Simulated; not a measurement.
# NbH4Pb4: from a guess to a relaxed structure

The task: take a trial cell of NbH4Pb4 to zero force and stress.

Computed with an electronic-structure code (DFT PBE, scalar-relativistic, plane waves, PAW, unless a step's input says otherwise).

### Step 1. The structure to begin with

The structure is cubic, space group F-43m (No. 216). The conventional cell has a = 8.915 Å, b = 8.915 Å, c = 8.915 Å, α = 90.00°, β = 90.00°, γ = 90.00°. Around Nb (site symmetry -43m) lie 4 H at 1.84 Å. H (site symmetry 3m) is surrounded by 1 Nb at 1.84 Å and 3 Pb at 2.22 Å. Pb (site symmetry 3m) is surrounded by 3 H at 2.22 Å.

Coordinates:

```cif
data_structure
_symmetry_space_group_name_H-M 'F-43m'
_symmetry_Int_Tables_number 216
_cell_length_a 8.9149
_cell_length_b 8.9149
_cell_length_c 8.9149
_cell_angle_alpha 90.000
_cell_angle_beta 90.000
_cell_angle_gamma 90.000
_cell_volume 708.51
loop_
_atom_site_label
_atom_site_type_symbol
_atom_site_symmetry_multiplicity
_atom_site_Wyckoff_symbol
_atom_site_fract_x
_atom_site_fract_y
_atom_site_fract_z
_atom_site_occupancy
Nb1 Nb 4 d 0.25000 0.25000 0.75000 1
H1 H 16 e 0.36902 0.13098 0.86902 1
Pb1 Pb 16 e 0.11670 0.38330 0.11670 1
```

A structure generator made this guess: random cell by space group and Wyckoff sites (F-43m, No. 216). Lengths come from tabulated atomic sizes and are only a guess.

### Step 2. A first look at the guess

The input, input.yaml:

```yaml
crystal:
  lattice:
    - [0.0, 4.45743021, 4.45743021]
    - [4.45743021, 0.0, 4.45743021]
    - [4.45743021, 4.45743021, 0.0]
  atoms:
    - { symbol: Nb, position: [0.25, 0.25, 0.25] }
    - { symbol: H, position: [0.36902157, 0.36902157, 0.36902157] }
    - { symbol: H, position: [0.36902157, 0.36902157, 0.8929353] }
    - { symbol: H, position: [0.36902157, 0.8929353, 0.36902157] }
    - { symbol: H, position: [0.8929353, 0.36902157, 0.36902157] }
    - { symbol: Pb, position: [0.61669594, 0.61669594, 0.61669594] }
    - { symbol: Pb, position: [0.61669594, 0.61669594, 0.14991219] }
    - { symbol: Pb, position: [0.61669594, 0.14991219, 0.61669594] }
    - { symbol: Pb, position: [0.14991219, 0.61669594, 0.61669594] }
basis:
  ecutwfc: 420
kpoints:
  mp_grid: { grid: [4, 4, 4] }
hamiltonian:
  xc: pbe
scf:
  occupations: { method: gaussian, width: 0.1 }
  lower_state_search: "off"
output:
  forces: true
  stress: true
  eigenvalues: true
```

Started as:

```sh
$ dft run input.yaml --threads 1 --pin off --max-ram 2560MiB --backend cpu --events-out ev --progress --plain --runs-dir out
```

The program printed, cut to the lines that bear on the results:

```text
[...]
SCF converged after 9 iterations
Free energy (F): -52234.149406 eV
[...]
E sigma→0 (E₀):  -52234.117087 eV
Entropy (-TS):   -0.064637 eV (-7.182 meV/atom)
Fermi energy:    9.237853 eV
[...]
--- Forces (eV/Å), atoms counted from 1 ---
  atom   1  Nb    -0.00000000     0.00000000     0.00000000
  atom   2  H     -0.74751657    -0.74751657    -0.74751657
  atom   3  H      0.74751657     0.74751657    -0.74751657
  atom   4  H      0.74751657    -0.74751657     0.74751657
  atom   5  H     -0.74751657     0.74751657     0.74751657
  atom   6  Pb     2.16026132     2.16026132     2.16026132
  atom   7  Pb    -2.16026132    -2.16026132     2.16026132
  atom   8  Pb    -2.16026132     2.16026132    -2.16026132
[...]
--- Stress (GPa, compression-positive) ---
       11.698960       0.000000      -0.000000
        0.000000      11.698960       0.000000
       -0.000000       0.000000      11.698960
  P = ⅓ Tr σ = 11.6990 GPa (116.990 kbar)
--- Band table (eV; the first three rows and the last of 8) ---
[...]
```

It took 4.9 s on 1 thread of Intel Xeon at 2.80GHz (Skylake/Cascade Lake), shared host; peak memory 0.47 GiB.

Read-out: pressure 11.7 GPa, largest force 3.74 eV/Å, gap on this mesh none (metal). A guess like this is first relaxed loosely on the coarse mesh.

### Step 3. Rough relaxation on the coarse mesh

Changes to input.yaml since step 2:

```diff
@@ -28 +28,6 @@
   eigenvalues: true
+relax:
+  adjacent_minimum: "off"
+  f_tol: 0.04
+  max_steps: 70
+  cell: { stress_tol: 0.4 }
```

Started as:

```sh
$ dft run input.yaml --threads 1 --pin off --max-ram 2560MiB --backend cpu --events-out ev --progress --plain --runs-dir out
```

The program printed:

```text
Warning: RAYON_NUM_THREADS=1 ignored (pool sized by the plan → 1); use --threads N
Engine: dft, x86_64-unknown-linux-gnu
Pseudopotentials: kind: paw
Pseudopotential: Nb, paw, valence charge 13, recommended cutoff 420 eV (normal), Nb.paw
Pseudopotential: H, paw, valence charge 1, recommended cutoff 420 eV (normal), H.paw
Pseudopotential: Pb, paw, valence charge 14, recommended cutoff 420 eV (normal), Pb.paw
Functional definition: PBE
  parameter kappa = 0.804
  parameter beta = 0.06672455060314922
  exchange = pbe_x(kappa = kappa, mu = beta*pi^2/3)
  correlation = pbe_c(beta = beta)
Crystal: 9 atoms, lattice volume = 177.127 Å³
Basis set: ecut = 420 eV, 3479 PW (Γ), exchange–correlation on 90×90×90 points (8 copies of the dense FFT grid, shifted against one another)
Bands: 46, of which v1, the nominal top of the filled ones, is band 37 counted from 1 (36 counted from 0)
Symmetry: 24 space group operations
Space group: F-43m (ITA 216), of the structure as read, at distance tolerance 5.6e-5 Å
k-points: 8 of 64 (time reversal used)
Non-local potential: Nb, projectors of the file, l = 0: 3, l = 1: 2, l = 2: 2, l = 3: 1
Non-local potential: H, projectors of the file, l = 0: 2, l = 1: 1
Non-local potential: Pb, projectors of the file, l = 0: 2, l = 1: 2, l = 2: 2, l = 3: 2
PAW form: soft (Blöchl's): semilocal exchange-correlation on the pseudo side does not see the compensation charge
PAW one-centre angular grid: Nb, 590 points (default); XC on 64 Gauss nodes
PAW one-centre angular grid: H, 110 points (default); XC on 64 Gauss nodes
PAW one-centre angular grid: Pb, 590 points (default); XC on 64 Gauss nodes
Initial density: superposition of atomic densities (neutral atoms: chi_scale 0, normalization atom), corrected by the library's trained network
Initial wavefunctions: pseudopotential atomic-orbital guess
Functional: x = pbe(κ = 0.804, μ = 0.2195149727645171), c = pbe(β = 0.06672455060314922)
SCF iter   1: F=—  HF=-52234.171960 eV  |F-HF|=—  |Δ(HF+E_count)|=         —  Δρ=7.18e-3  dr2=2.53e-1  ethr=1.77e-3  ⟨swp⟩=8.6  Hψ=1734  notcnv=0
preconditioner: auto → LDOS  [metal: Δε(μ)=0.049 eV  Ē_g=14.882 eV  σ=0.100 eV  W_gap=0.27  n_scr=50 (ndim 8)  ℏωp=22.5 eV  f_vac=0.092  D(μ)=13.19/eV (n_scr^D=168)  β→1.0]
SCF iter   2: F=—  HF=-52234.151858 eV  |F-HF|=—  |Δ(HF+E_count)|=   2.01e-2  Δρ=3.09e-3  dr2=4.86e-2  ethr=3.47e-4  ⟨swp⟩=1.6  Hψ=437  notcnv=0  defer=3
SCF iter   3: F=—  HF=-52234.149988 eV  |F-HF|=—  |Δ(HF+E_count)|=   1.87e-3  Δρ=1.28e-3  dr2=9.21e-3  ethr=6.65e-5  ⟨swp⟩=1.4  Hψ=355  notcnv=0  defer=3
SCF iter   4: F=—  HF=-52234.149340 eV  |F-HF|=—  |Δ(HF+E_count)|=   6.48e-4  Δρ=3.48e-4  dr2=4.72e-4  ethr=1.26e-5  ⟨swp⟩=1.9  Hψ=380  notcnv=0  defer=3
SCF iter   5: F=—  HF=-52234.149310 eV  |F-HF|=—  |Δ(HF+E_count)|=   3.01e-5  Δρ=1.60e-4  dr2=1.16e-4  ethr=6.47e-7  ⟨swp⟩=2.0  Hψ=604  notcnv=0  defer=3
SCF iter   6: F=—  HF=-52234.149307 eV  |F-HF|=—  |Δ(HF+E_count)|=   2.94e-6  Δρ=8.72e-5  dr2=2.75e-5  ethr=1.59e-7  ⟨swp⟩=2.0  Hψ=608  notcnv=0  defer=3
SCF iter   7: F=—  HF=-52234.149405 eV  |F-HF|=—  |Δ(HF+E_count)|=   9.86e-5  Δρ=2.73e-5  dr2=2.07e-6  ethr=3.77e-8  ⟨swp⟩=2.0  Hψ=601  notcnv=0  defer=3
SCF iter   8: F=—  HF=-52234.149406 eV  |F-HF|=—  |Δ(HF+E_count)|=   3.34e-7  Δρ=9.77e-6  dr2=1.76e-7  ethr=2.84e-9  ⟨swp⟩=2.0  Hψ=608  notcnv=0  defer=3
SCF iter   9: F=-52234.149406 eV  HF=-52234.149406 eV  |F-HF|=1.10e-8  |Δ(HF+E_count)|=   1.71e-7  Δρ=1.87e-6  dr2=1.07e-8  ethr=1.37e-10  ⟨swp⟩=11.1  Hψ=1800  notcnv=0
SCF 1 converged in 9 iterations: F = -52234.149406 eV  dr2 = 1.07e-8
relax step   1: F+E_penalty+E_count = -52234.14940601 eV  Δ(F+E_penalty+E_count) = +0.000e0 eV  max|allowed force component| = 2.160e0 eV/Å  Δτ_max = 0.0000 Å  P = +11.699 GPa  Ω = 177.127 Å³  (9 SCF iters, dr2 threshold 1.00e-7 eV, accepted)
Crystal: 9 atoms, lattice volume = 188.816 Å³
Basis set: ecut = 420 eV, 3695 PW (Γ), exchange–correlation on 90×90×90 points (8 copies of the dense FFT grid, shifted against one another)
Initial density: handed on by an earlier stage of this run
Initial wavefunctions: those handed on with the density
iter 1 solved again at ethr=2.79e-4 eV; its pass at ethr=3.10e-3 eV (dr2=2.04e-1 eV) is discarded
SCF iter   1: F=—  HF=-52235.951478 eV  |F-HF|=—  |Δ(HF+E_count)|=         —  Δρ=1.06e-2  dr2=2.26e-1  ethr=2.79e-4  ⟨swp⟩=1.0  Hψ=2165  notcnv=0
preconditioner: auto → LDOS  [metal: Δε(μ)=0.047 eV  Ē_g=14.566 eV  σ=0.100 eV  W_gap=0.25  n_scr=50 (ndim 8)  ℏωp=21.8 eV  f_vac=0.107  D(μ)=11.28/eV (n_scr^D=112)  β→1.0]
SCF iter   2: F=—  HF=-52235.938692 eV  |F-HF|=—  |Δ(HF+E_count)|=   1.28e-2  Δρ=3.10e-3  dr2=7.39e-2  ethr=2.79e-4  ⟨swp⟩=3.0  Hψ=675  notcnv=0
SCF iter   3: F=—  HF=-52235.933215 eV  |F-HF|=—  |Δ(HF+E_count)|=   5.48e-3  Δρ=2.66e-3  dr2=3.06e-2  ethr=1.01e-4  ⟨swp⟩=2.0  Hψ=655  notcnv=0
SCF iter   4: F=—  HF=-52235.929355 eV  |F-HF|=—  |Δ(HF+E_count)|=   3.86e-3  Δρ=9.94e-4  dr2=7.51e-3  ethr=4.19e-5  ⟨swp⟩=2.0  Hψ=590  notcnv=0
SCF iter   5: F=—  HF=-52235.928526 eV  |F-HF|=—  |Δ(HF+E_count)|=   8.28e-4  Δρ=1.95e-4  dr2=7.61e-5  ethr=1.03e-5  ⟨swp⟩=1.9  Hψ=503  notcnv=0
SCF iter   6: F=—  HF=-52235.928612 eV  |F-HF|=—  |Δ(HF+E_count)|=   8.53e-5  Δρ=6.45e-5  dr2=1.06e-5  ethr=1.04e-7  ⟨swp⟩=2.0  Hψ=593  notcnv=0
SCF iter   7: F=-52235.928613 eV  HF=-52235.928614 eV  |F-HF|=2.60e-7  |Δ(HF+E_count)|=   2.02e-6  Δρ=1.96e-5  dr2=8.66e-7  ethr=1.23e-9  ⟨swp⟩=5.2  Hψ=1785  notcnv=0
SCF 2 converged in 7 iterations: F = -52235.928613 eV  dr2 = 8.66e-7
relax step   2: F+E_penalty+E_count = -52235.92861342 eV  Δ(F+E_penalty+E_count) = -1.779e0 eV  max|allowed force component| = 4.381e-1 eV/Å  Δτ_max = 0.1983 Å  P = +4.823 GPa  Ω = 188.816 Å³  energy of the carried Pulay correction = -4.872e-3 eV  (7 SCF iters, dr2 threshold 9.00e-7 eV, accepted)
Crystal: 9 atoms, lattice volume = 204.443 Å³
Basis set: ecut = 420 eV, 4015 PW (Γ), exchange–correlation on 90×90×90 points (8 copies of the dense FFT grid, shifted against one another)
iter 1 solved again at ethr=2.28e-4 eV; its pass at ethr=3.10e-3 eV (dr2=1.66e-1 eV) is discarded
SCF iter   1: F=—  HF=-52236.335427 eV  |F-HF|=—  |Δ(HF+E_count)|=         —  Δρ=5.50e-3  dr2=1.74e-1  ethr=2.28e-4  ⟨swp⟩=1.0  Hψ=2020  notcnv=0
preconditioner: auto → LDOS  [metal: Δε(μ)=0.042 eV  Ē_g=14.341 eV  σ=0.100 eV  W_gap=0.23  n_scr=50 (ndim 8)  ℏωp=20.9 eV  f_vac=0.119  D(μ)=12.17/eV (n_scr^D=112)  β→1.0]
SCF iter   2: F=—  HF=-52236.311834 eV  |F-HF|=—  |Δ(HF+E_count)|=   2.36e-2  Δρ=2.19e-3  dr2=3.31e-2  ethr=2.28e-4  ⟨swp⟩=1.6  Hψ=374  notcnv=0
SCF iter   3: F=—  HF=-52236.309548 eV  |F-HF|=—  |Δ(HF+E_count)|=   2.29e-3  Δρ=1.46e-3  dr2=1.20e-2  ethr=4.54e-5  ⟨swp⟩=2.2  Hψ=632  notcnv=0
SCF iter   4: F=—  HF=-52236.307759 eV  |F-HF|=—  |Δ(HF+E_count)|=   1.79e-3  Δρ=4.42e-4  dr2=7.29e-4  ethr=1.65e-5  ⟨swp⟩=2.0  Hψ=617  notcnv=0
SCF iter   5: F=—  HF=-52236.307739 eV  |F-HF|=—  |Δ(HF+E_count)|=   1.95e-5  Δρ=1.13e-4  dr2=4.34e-5  ethr=9.98e-7  ⟨swp⟩=2.0  Hψ=625  notcnv=0
SCF iter   6: F=—  HF=-52236.307735 eV  |F-HF|=—  |Δ(HF+E_count)|=   4.15e-6  Δρ=4.51e-5  dr2=6.13e-6  ethr=5.94e-8  ⟨swp⟩=2.0  Hψ=627  notcnv=0
SCF iter   7: F=—  HF=-52236.307737 eV  |F-HF|=—  |Δ(HF+E_count)|=   2.04e-6  Δρ=1.53e-5  dr2=1.01e-6  ethr=1.23e-9  ⟨swp⟩=8.2  Hψ=1507  notcnv=0
SCF iter   8: F=-52236.307737 eV  HF=-52236.307737 eV  |F-HF|=7.12e-9  |Δ(HF+E_count)|=   5.46e-9  Δρ=4.30e-6  dr2=4.41e-8  ethr=1.23e-9  ⟨swp⟩=4.0  Hψ=1076  notcnv=0
SCF 3 converged in 8 iterations: F = -52236.307737 eV  dr2 = 4.41e-8
relax step   3: F+E_penalty+E_count = -52236.30773732 eV  Δ(F+E_penalty+E_count) = -3.791e-1 eV  max|allowed force component| = 2.509e-1 eV/Å  Δτ_max = 0.0379 Å  P = +1.159 GPa  Ω = 204.443 Å³  energy of the carried Pulay correction = -1.092e-2 eV  (8 SCF iters, dr2 threshold 9.00e-7 eV, accepted)
[... 13 lines left out ...]
relax step   4: F+E_penalty+E_count = -52236.06378623 eV  Δ(F+E_penalty+E_count) = +2.440e-1 eV  max|allowed force component| = 9.263e-1 eV/Å  Δτ_max = 0.1707 Å  P = +2.617 GPa  Ω = 210.640 Å³  energy of the carried Pulay correction = -1.319e-2 eV  (8 SCF iters, dr2 threshold 9.00e-7 eV, rejected (line search))
[... 14 lines left out ...]
relax step   5: F+E_penalty+E_count = -52236.42362200 eV  Δ(F+E_penalty+E_count) = -1.159e-1 eV  max|allowed force component| = 6.201e-2 eV/Å  Δτ_max = 0.0644 Å  P = +0.051 GPa  Ω = 214.069 Å³  energy of the carried Pulay correction = -1.441e-2 eV  (9 SCF iters, accepted)
[... 9 lines left out ...]
relax step   6: F+E_penalty+E_count = -52236.42573675 eV  Δ(F+E_penalty+E_count) = -2.115e-3 eV  max|allowed force component| = 7.038e-3 eV/Å  Δτ_max = 0.0109 Å  P = -0.013 GPa  Ω = 214.438 Å³  energy of the carried Pulay correction = -1.454e-2 eV  (5 SCF iters, dr2 threshold 2.40e-7 eV, accepted)
Initial wavefunctions: pseudopotential atomic-orbital guess (no wavefunctions were taken with the density)
iter 1 solved again at ethr=1.94e-7 eV; its pass at ethr=3.10e-3 eV (dr2=1.42e-4 eV) is discarded
SCF iter   1: F=—  HF=-52236.440572 eV  |F-HF|=—  |Δ(HF+E_count)|=         —  Δρ=4.95e-4  dr2=5.17e-5  ethr=1.94e-7  ⟨swp⟩=3.5  Hψ=2531  notcnv=0
preconditioner: auto → LDOS  [metal: Δε(μ)=0.093 eV  Ē_g=14.154 eV  σ=0.100 eV  W_gap=0.47  n_scr=50 (ndim 8)  ℏωp=20.4 eV  f_vac=0.120  D(μ)=10.62/eV (n_scr^D=112)  β→1.0]
SCF iter   2: F=—  HF=-52236.445062 eV  |F-HF|=—  |Δ(HF+E_count)|=   4.49e-3  Δρ=4.18e-5  dr2=2.53e-6  ethr=7.08e-8  ⟨swp⟩=3.0  Hψ=707  notcnv=0
SCF iter   3: F=—  HF=-52236.444957 eV  |F-HF|=—  |Δ(HF+E_count)|=   1.05e-4  Δρ=1.88e-5  dr2=7.20e-7  ethr=3.46e-9  ⟨swp⟩=2.0  Hψ=629  notcnv=0
SCF iter   4: F=—  HF=-52236.444957 eV  |F-HF|=—  |Δ(HF+E_count)|=   1.40e-7  Δρ=4.54e-6  dr2=7.13e-8  ethr=9.86e-10  ⟨swp⟩=2.0  Hψ=604  notcnv=0
SCF iter   5: F=—  HF=-52236.444957 eV  |F-HF|=—  |Δ(HF+E_count)|=   1.00e-8  Δρ=1.54e-6  dr2=1.25e-8  ethr=9.77e-11  ⟨swp⟩=3.0  Hψ=674  notcnv=0
SCF iter   6: F=-52236.444957 eV  HF=-52236.444957 eV  |F-HF|=3.30e-9  |Δ(HF+E_count)|=   2.20e-9  Δρ=1.05e-6  dr2=4.47e-9  ethr=7.89e-12  ⟨swp⟩=6.8  Hψ=1554  notcnv=0
SCF 7 converged in 6 iterations: F = -52236.444957 eV  dr2 = 4.47e-9
relax step   7: F+E_penalty+E_count = -52236.44495698 eV  Δ(F+E_penalty+E_count) = -1.922e-2 eV  max|allowed force component| = 7.024e-3 eV/Å  Δτ_max = 0.0000 Å  P = +0.038 GPa  Ω = 214.438 Å³  stress off target by 3.79e-2 GPa  SCF on the basis re-selected at this cell (its energy is not comparable with the rows above)  (6 SCF iters)
basis re-selected at this cell: Δ(F+E_penalty+E_count) = -1.922e-2 eV, ΔP = +0.051 GPa vs the last step (what re-selecting the basis moved, of the pressure what is left beyond the Pulay correction that the steps carried, after the strain that the cell walked since its last selection, with what the two solves' SCF thresholds leave and, on support functions, any second-order correction that the steps lacked; it is no measure of the basis error at this ecutwfc). This SCF's stress stands 3.79e-2 GPa from its target on what of the cell is left free (relax.cell.stress_tol is 4.00e-1 GPa) and its largest allowed force component is 7.02e-3 eV/Å (relax.f_tol is 4.00e-2 eV/Å): within both
SCF converged after 6 iterations
Free energy (F): -52236.444957 eV
Harris-Foulkes:  -52236.444957 eV  (|F-HF|=3.30e-9)
Internal energy: -52236.391852 eV  (E = F + TS)
E sigma→0 (E₀):  -52236.418404 eV
Entropy (-TS):   -0.053105 eV (-5.901 meV/atom)
Fermi energy:    6.708871 eV
--- Per-component energies (eV) ---
  E_band       = -594.571882
  E_kinetic    = 1598.888254
  E_local      = -6952.613684  (includes V_loc(G=0)·N_el)
  E_nonlocal   = 1525.592894
  E_hartree    = 2732.226841
  E_xc         = -1090.056498
  E_vxc        = -783.096120  (∫ρ·V_xc dr)
  E_paw        = -44697.083410  (= ΣΔE_a)
  E_vpaw       = -1447.794292  (= ΣTr[D̂ρ^β])
  E_aug_tail   = -0.004490  (compensation charges beyond the density's cutoff)
  E_ewald      = -5353.341759
  E_smearing   = -0.053105  (= −TS)
  E_closure    = -0.000000  (closes the sum)
  Σ components = -52236.444957   (vs F -52236.444957, Δ=0.00e0)
--- Forces (eV/Å), atoms counted from 1 ---
  atom   1  Nb    -0.00000000     0.00000000     0.00000000
  atom   2  H     -0.00086048    -0.00086048    -0.00086048
  atom   3  H      0.00086048     0.00086048    -0.00086048
  atom   4  H      0.00086048    -0.00086048     0.00086048
  atom   5  H     -0.00086048     0.00086048     0.00086048
  atom   6  Pb    -0.00702432    -0.00702432    -0.00702432
  atom   7  Pb     0.00702432     0.00702432    -0.00702432
  atom   8  Pb     0.00702432    -0.00702432     0.00702432
  atom   9  Pb    -0.00702432     0.00702432     0.00702432
  max |Σ_I F_I| component: 3.21e-17 eV/Å
--- Stress (GPa, compression-positive) ---
        0.037912       0.000000      -0.000000
        0.000000       0.037912       0.000000
       -0.000000       0.000000       0.037912
  P = ⅓ Tr σ = 0.0379 GPa (0.379 kbar)
--- Band table (eV; the first three rows and the last of 8) ---
  k-point 0: bands = ["-48.3164", "-24.4270", "-24.4270", "-24.4270", "-10.5662", "-10.4576", "-10.4576", "-10.4576", "-10.4422", "-10.4422", "-10.2718", "-10.2718", "-10.2718", "-10.1680", "-10.1680", "-10.1680", "-10.1550", "-10.1550", "-10.1214", "-10.1214", "-10.1214", "-10.0115", "-10.0115", "-10.0115", "-4.1416", "-0.4871", "-0.4871", "-0.4871", "1.7048", "2.0925", "2.0925", "2.0925", "4.3224", "5.3144", "5.3144", "6.5286", "6.5286", "6.5286", "8.4030", "8.4030", "8.4412", "8.4412", "8.4412", "10.2172", "11.3526", "11.3526"]
  k-point 1: bands = ["-48.3164", "-24.4270", "-24.4270", "-24.4270", "-10.5301", "-10.4449", "-10.4449", "-10.4388", "-10.3941", "-10.3941", "-10.2716", "-10.2583", "-10.2583", "-10.1840", "-10.1840", "-10.1734", "-10.1681", "-10.1596", "-10.1596", "-10.1284", "-10.1284", "-10.0629", "-10.0629", "-10.0115", "-3.9158", "-1.4400", "-0.5872", "-0.5872", "1.7307", "2.2793", "2.2793", "2.9493", "4.6306", "5.4365", "5.4365", "6.5831", "6.5831", "6.6664", "7.8613", "7.8613", "8.5663", "9.2793", "9.2793", "10.2701", "10.2701", "10.4261"]
  k-point 2: bands = ["-48.3164", "-24.4270", "-24.4270", "-24.4270", "-10.5030", "-10.4396", "-10.4396", "-10.3774", "-10.2809", "-10.2809", "-10.2699", "-10.2606", "-10.2574", "-10.2574", "-10.2122", "-10.2122", "-10.1854", "-10.1854", "-10.1683", "-10.1585", "-10.1585", "-10.1028", "-10.1028", "-10.0115", "-3.5427", "-2.2688", "-0.6760", "-0.6760", "1.6315", "2.4510", "2.4510", "3.5805", "5.0469", "5.5495", "5.5495", "6.7784", "6.7784", "7.5434", "7.8273", "7.8878", "7.8878", "8.6056", "8.6056", "9.9490", "10.3891", "10.3891"]
  k-point 7: bands = ["-48.3164", "-24.4270", "-24.4270", "-24.4270", "-10.4144", "-10.4120", "-10.4104", "-10.3900", "-10.3083", "-10.2905", "-10.2736", "-10.2728", "-10.2315", "-10.2312", "-10.2311", "-10.2184", "-10.1970", "-10.1845", "-10.1642", "-10.1642", "-10.1330", "-10.1290", "-10.1080", "-10.1045", "-2.9945", "-2.8456", "-0.9958", "-0.8851", "1.9780", "2.2753", "2.8154", "3.7907", "5.3865", "5.4898", "6.0508", "6.4083", "6.5553", "7.4491", "8.0222", "8.0870", "8.0917", "8.6119", "9.2256", "9.7483", "10.2602", "10.8158"]
--- Relaxed structure (6 steps of the walk, 5 accepted, 1 SCFs on fresh bases) ---
  F+E_penalty+E_count = -52236.44495698 eV   max|allowed force component| = 7.024e-3 eV/Å   (the final SCF, on the basis selected at the relaxed cell)
  cell:  # Å, volume = 214.4380 Å³
    - [1.5599238225348923e-33, 4.750696005764947, 4.750696005764947]
    - [4.750696005764947, 1.3690925223145765e-33, 4.750696005764947]
    - [4.750696005764947, 4.750696005764947, 4.4554955502657964e-34]
  atoms:
    - { symbol: Nb, position: [0.25, 0.25, 0.25] }
    - { symbol: H, position: [0.35825919070075124, 0.35825919070075124, 0.35825919070075124] }
    - { symbol: H, position: [0.35825919070075124, 0.35825919070075124, 0.9252224278977463] }
    - { symbol: H, position: [0.35825919070075124, 0.9252224278977463, 0.3582591907007512] }
    - { symbol: H, position: [0.9252224278977463, 0.35825919070075124, 0.3582591907007512] }
    - { symbol: Pb, position: [0.6266000310008463, 0.6266000310008463, 0.6266000310008463] }
    - { symbol: Pb, position: [0.6266000310008463, 0.6266000310008463, 0.1201999069974613] }
    - { symbol: Pb, position: [0.6266000310008463, 0.1201999069974613, 0.6266000310008462] }
    - { symbol: Pb, position: [0.1201999069974613, 0.6266000310008463, 0.6266000310008462] }
```

Run time: 35 s. Hardware: 1 thread of Intel Xeon at 2.80GHz (Skylake/Cascade Lake), shared host; peak memory 0.48 GiB.

Step by step:

```
step  energy from step 1 (eV/cell)  largest force component (eV/Å)  pressure (GPa)  volume (Å³)
   1                        0.0000                          2.1603           11.70       177.13
   2                       -1.7792                          0.4381            4.82       188.82
   3                       -2.1583                          0.2509            1.16       204.44
   4                       -1.9144                          0.9263            2.62       210.64
   5                       -2.2742                          0.0620            0.05       214.07
   6                       -2.2763                          0.0070           -0.01       214.44
   7                       -2.2956                          0.0070            0.04       214.44
```

Step 1 is the start. Step 7 repeats the geometry before it on a plane-wave basis chosen anew for that cell, so its energy need not be comparable with the rows above. Step 4 was tried and not accepted.

Lengths and angles in the start's conventional setting:

|  | before | after | change |
| --- | --- | --- | --- |
| a (Å) | 8.915 | 9.501 | +6.6 % |
| b (Å) | 8.915 | 9.501 | +6.6 % |
| c (Å) | 8.915 | 9.501 | +6.6 % |
| volume (Å³/atom) | 19.68 | 23.83 | +21.1 % |
| shortest distance (Å) | 1.838 | 1.782 | -3.1 % |
| space group (0.01 Å) | F-43m | F-43m | same |

Forces and stress were held to the start's 24 operations: a distortion of lower symmetry was not tested.

(Continued in part 2 of 4.)
